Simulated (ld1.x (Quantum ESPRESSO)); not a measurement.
**Probing ld1.x with odd inputs (Os, TM)**

A potential is built and tested first. Its input is then changed in one place at a time, on purpose and often against sense, to learn how the program reacts.

The numbers are computed with ld1.x (Quantum ESPRESSO) 7.5 (PBE, fully relativistic, spin-unpolarised reference atom).

9 further runs of the same task are left out: 4 that didn't finish, 5 set aside as unsound or not needed.

**1. Starting point**

Typed settings, in words:

```
element                 : osmium (Os, Z = 76)
type                    : norm-conserving Troullier–Martins (Kleinman–Bylander form)
frozen core             : [Xe] 4f14
valence charge          : 8
reference configuration : 5d6 6s0 6p0 (charge +2)
partial waves           : 6s (bound, empty): rc 2.50 bohr; 6p (bound, empty): rc 2.85 bohr; 5f channel at 0.15 Ry: rc 2.15 bohr; 5d (bound): rc 1.75 bohr
local potential         : the d channel
core correction         : a·sin(br)/r model core inside 0.85 bohr
```

The nodes and maxima of the atom's own shells, from an earlier all-electron run, set the scale for the radii.

All-electron outer shells of the reference configuration (PBE, scalar-relativistic, ld1.x):

```csv
shell,level (eV),outermost node (bohr),outermost maximum (bohr)
5p,-68.03,0.55,1.03
5d,-22.92,0.60,1.34
6s,-20.80,1.20,2.33
6p,-13.74,1.41,2.91
5f,-4.25,0.80,5.31
```

**2. The unchanged input**

The input, Os.in:

```
 &input
   title='Os', zed=76., rel=2, dft='PBE', iswitch=3,
   config='[Xe] 4f14 5d6 5f-2 6s0 6p0', rel_dist='average',
   nld=7, rlderiv=3.10, eminld=-4.0, emaxld=5.0, deld=0.02
 /
 &inputp
   pseudotype=2, tm=.true., lloc=2,
   nlcc=.true., rcore=0.85,
   file_pseudopw='Os.UPF', file_wfcaegen='ae.wfc', file_wfcncgen='nc.wfc', file_beta='beta', file_chi='chi'
 /
4
6S  1  0   0.00   0.00  2.50  2.50  0.0
6P  2  1   0.00   0.00  2.85  2.85  0.0
5F  4  3  -2.00   0.15  2.15  2.15  0.0
5D  3  2   6.00   0.00  1.75  1.75  0.0
 &test
   configts(1)='5d6 6s0 6p0'
 /
```

The run is started by

```console
ld1.x < Os.in > Os.out
```

What the program wrote to Os.out (without the banner and most projector matrices):

```text
     Program LD1 v.7.5
     --------------------------- All-electron run ----------------------------

     Os
     dirac relativistic calculation

     atomic number is 76.00
     dft =PBE   lsd =0 sic =0 latt =0  beta=0.20 tr2=1.0E-14
     Exchange-correlation= PBE
                           (   1   4   3   4   0   0   0)
     mesh =1275 r(mesh) =  98.91557 a.u. xmin = -7.00 dx = 0.01250
     1 Ry =  13.60569312 eV, c = 137.03599908

     n l j   nl                  e(Ry)          e(Ha)          e(eV)
     Spin orbit split results
     1 0 0.5 1S 1( 2.00)     -5423.2716     -2711.6358    -73787.3698
     2 0 0.5 2S 1( 2.00)      -944.8409      -472.4204    -12855.2152
     2 1 0.5 2P 1( 2.00)      -904.5216      -452.2608    -12306.6430
     2 1 1.5 2P 1( 4.00)      -791.9628      -395.9814    -10775.2028
     3 0 0.5 3S 1( 2.00)      -220.8252      -110.4126     -3004.4799
     3 1 0.5 3P 1( 2.00)      -202.8215      -101.4108     -2759.5273
     3 1 1.5 3P 1( 4.00)      -178.2752       -89.1376     -2425.5575
     4 0 0.5 4S 1( 2.00)       -47.5942       -23.7971      -647.5524
     4 1 0.5 4P 1( 2.00)       -40.0438       -20.0219      -544.8233
     4 1 1.5 4P 1( 4.00)       -34.2784       -17.1392      -466.3819
     3 2 1.5 3D 1( 4.00)      -148.1798       -74.0899     -2016.0891
     3 2 2.5 3D 1( 6.00)      -142.8639       -71.4320     -1943.7627
     5 0 0.5 5S 1( 2.00)        -7.9725        -3.9862      -108.4709
     5 1 0.5 5P 1( 2.00)        -5.6487        -2.8244       -76.8548
     5 1 1.5 5P 1( 4.00)        -4.7506        -2.3753       -64.6356
     4 2 1.5 4D 1( 4.00)       -21.9060       -10.9530      -298.0460
     4 2 2.5 4D 1( 6.00)       -20.8382       -10.4191      -283.5187
     4 3 2.5 4F 1( 6.00)        -5.1833        -2.5916       -70.5220
     4 3 3.5 4F 1( 8.00)        -4.9771        -2.4885       -67.7167
     5 2 1.5 5D 1( 2.40)        -1.7351        -0.8675       -23.6067
     5 2 2.5 5D 1( 3.60)        -1.6510        -0.8255       -22.4630
     6 0 0.5 6S 1( 0.00)        -1.5282        -0.7641       -20.7920
     6 1 0.5 6P 1( 0.00)        -1.0786        -0.5393       -14.6756
     6 1 1.5 6P 1( 0.00)        -0.9849        -0.4924       -13.4001
     Averaged results
     1 0     1S 1( 2.00)     -5423.2716     -2711.6358    -73787.3698
     2 0     2S 1( 2.00)      -944.8409      -472.4204    -12855.2152
     2 1     2P 1( 6.00)      -829.4824      -414.7412    -11285.6829
     3 0     3S 1( 2.00)      -220.8252      -110.4126     -3004.4799
     3 1     3P 1( 6.00)      -186.4573       -93.2286     -2536.8808
     4 0     4S 1( 2.00)       -47.5942       -23.7971      -647.5524
     4 1     4P 1( 6.00)       -36.2002       -18.1001      -492.5291
     3 2     3D 1(10.00)      -144.9903       -72.4951     -1972.6933
     5 0     5S 1( 2.00)        -7.9725        -3.9862      -108.4709
     5 1     5P 1( 6.00)        -5.0500        -2.5250       -68.7086
     4 2     4D 1(10.00)       -21.2653       -10.6327      -289.3296
     4 3     4F 1(14.00)        -5.0655        -2.5327       -68.9190
     5 2     5D 1( 6.00)        -1.6846        -0.8423       -22.9205
     6 0     6S 1( 0.00)        -1.5282        -0.7641       -20.7920
     6 1     6P 1( 0.00)        -1.0161        -0.5081       -13.8253

     final scf error:  3.7E-15 reached in  31 iterations

     Etot =  -34561.609021 Ry,  -17280.804510 Ha, -470234.646171 eV

     Ekin =   39245.004627 Ry,   19622.502313 Ha,  533955.489565 eV
     Encl =  -86521.629324 Ry,  -43260.814662 Ha,-1177186.737084 eV
     Eh   =   13395.873492 Ry,    6697.936746 Ha,  182260.143844 eV
     Exc  =    -680.857815 Ry,    -340.428908 Ha,   -9263.542496 eV

     normalization and overlap integrals

     s(1S/1S) =  1.000000  <r> =   0.0177  <r2> =    0.0004  r(max) =   0.0110
     s(2S/2S) =  1.000000  <r> =   0.0742  <r2> =    0.0066  r(max) =   0.0636
     s(2P/2P) =  1.000000  <r> =   0.0613  <r2> =    0.0047  r(max) =   0.0477
     s(2P/2P) =  1.000000  <r> =   0.0695  <r2> =    0.0059  r(max) =   0.0540
     s(3S/3S) =  1.000000  <r> =   0.1933  <r2> =    0.0429  r(max) =   0.1794
     s(3P/3P) =  1.000000  <r> =   0.1835  <r2> =    0.0393  r(max) =   0.1685
     s(3P/3P) =  1.000000  <r> =   0.1986  <r2> =    0.0458  r(max) =   0.1816
     s(4S/4S) =  1.000000  <r> =   0.4317  <r2> =    0.2106  r(max) =   0.4042
     s(4P/4P) =  1.000000  <r> =   0.4357  <r2> =    0.2163  r(max) =   0.4042
     s(4P/4P) =  1.000000  <r> =   0.4693  <r2> =    0.2505  r(max) =   0.4357
     s(3D/3D) =  1.000000  <r> =   0.1734  <r2> =    0.0353  r(max) =   0.1432
     s(3D/3D) =  1.000000  <r> =   0.1781  <r2> =    0.0371  r(max) =   0.1469
     s(5S/5S) =  1.000000  <r> =   1.0073  <r2> =    1.1394  r(max) =   0.9110
     s(5P/5P) =  1.000000  <r> =   1.0998  <r2> =    1.3686  r(max) =   0.9697
     s(5P/5P) =  1.000000  <r> =   1.1993  <r2> =    1.6286  r(max) =   1.0584
     s(4D/4D) =  1.000000  <r> =   0.4824  <r2> =    0.2696  r(max) =   0.4303
     s(4D/4D) =  1.000000  <r> =   0.4938  <r2> =    0.2823  r(max) =   0.4412
     s(4F/4F) =  1.000000  <r> =   0.5525  <r2> =    0.3766  r(max) =   0.4042
     s(4F/4F) =  1.000000  <r> =   0.5607  <r2> =    0.3882  r(max) =   0.4093
     s(5D/5D) =  1.000000  <r> =   1.6665  <r2> =    3.2560  r(max) =   1.3255
     s(5D/5D) =  1.000000  <r> =   1.7225  <r2> =    3.4807  r(max) =   1.3590
     s(6S/6S) =  1.000000  <r> =   2.6319  <r2> =    7.7683  r(max) =   2.3263
     s(6P/6P) =  1.000000  <r> =   3.1465  <r2> =   11.1277  r(max) =   2.7712
     s(6P/6P) =  1.000000  <r> =   3.3926  <r2> =   12.9065  r(max) =   2.9870

     ------------------------ End of All-electron run ------------------------

     --------------------- Generating NC pseudopotential ---------------------

      Generating local pot.: lloc=2, j= 1.50, matching radius rcloc =   1.7500

      Generating local pot.: lloc=2, j= 2.50, matching radius rcloc =   1.7500

      Computing core charge for nlcc:

       r > 0.86 : true rho core
       r < 0.86 : rho core = a sin(br)/r    a=  35.80  b=   2.83

      Integrated core pseudo-charge :  19.55

     Fully relativistic calculation: |psi|^2

     Wfc 6S LC norm =  0.99992429 SC norm =  0.00007393 missing  0.00000178

     Wfc 6P LC norm =  0.99994755 SC norm =  0.00005208 missing  0.00000037

     Wfc 6P LC norm =  0.99995406 SC norm =  0.00004176 missing  0.00000418

      Wfc   6S  rcut= 2.507  Using Troullier-Martins method

      Wfc   6P  rcut= 2.841  Using Troullier-Martins method

      Wfc   6P  rcut= 2.841  Using Troullier-Martins method

      Wfc   5F  rcut= 2.158  Using Troullier-Martins method

      Wfc   5F  rcut= 2.158  Using Troullier-Martins method

     ------------------- End of pseudopotential generation -------------------

     [... the all-electron block is printed once more ...]


     Computing logarithmic derivative in   3.08187
     Computing logarithmic derivative in   3.08187
     Computing the partial wave expansion
     R is outside the sphere for l=    0 j= 0.50
     R is outside the sphere for l=    1 j= 0.50
     R is outside the sphere for l=    1 j= 1.50
       no projector for channel:   2
       no projector for channel:   2
     R is outside the sphere for l=    3 j= 2.50
     R is outside the sphere for l=    3 j= 3.50

     ---------------------- Testing the pseudopotential ----------------------

     Os
     dirac relativistic calculation

     atomic number is 76.00   valence charge is  8.00
     dft =PBE   lsd =0 sic =0 latt =0  beta=0.20 tr2=1.0E-14
     mesh =1275 r(mesh) =  98.91557 xmin = -7.00 dx = 0.01250

     n l  j  nl             e AE (Ry)       e PS (Ry)    De AE-PS (Ry)
     3 2 1.5 5D   1( 2.40)       -1.73506       -1.68347       -0.05159  !
     3 2 2.5 5D   1( 3.60)       -1.65100       -1.68347        0.03247  !
     1 0 0.5 6S   1( 0.00)       -1.52818       -1.52818        0.00000
     2 1 0.5 6P   1( 0.00)       -1.07864       -1.07864       -0.00000
     2 1 1.5 6P   1( 0.00)       -0.98489       -0.98489        0.00000

     eps = 5.4E-15  iter = 11

     Etot =  -34561.609021 Ry,  -17280.804510 Ha, -470234.646171 eV
     Etotps =   -70.135523 Ry,     -35.067761 Ha,    -954.242396 eV

     Ekin =      25.316305 Ry,      12.658153 Ha,     344.445878 eV
     Encl =     -65.087969 Ry,     -32.543985 Ha,    -885.566933 eV
     Ehrt =      19.133495 Ry,       9.566747 Ha,     260.324461 eV
     Ecxc =     -49.497354 Ry,     -24.748677 Ha,    -673.445802 eV
     (Ecc =     -41.549598 Ry,     -20.774799 Ha,    -565.311075 eV)

     ---------------------- End of pseudopotential test ----------------------
```

Run time: 4.6 s. Hardware: 1 thread, shared host. This counts the later configuration tests of the new file too.

(Part 1 of 2 ends here.)
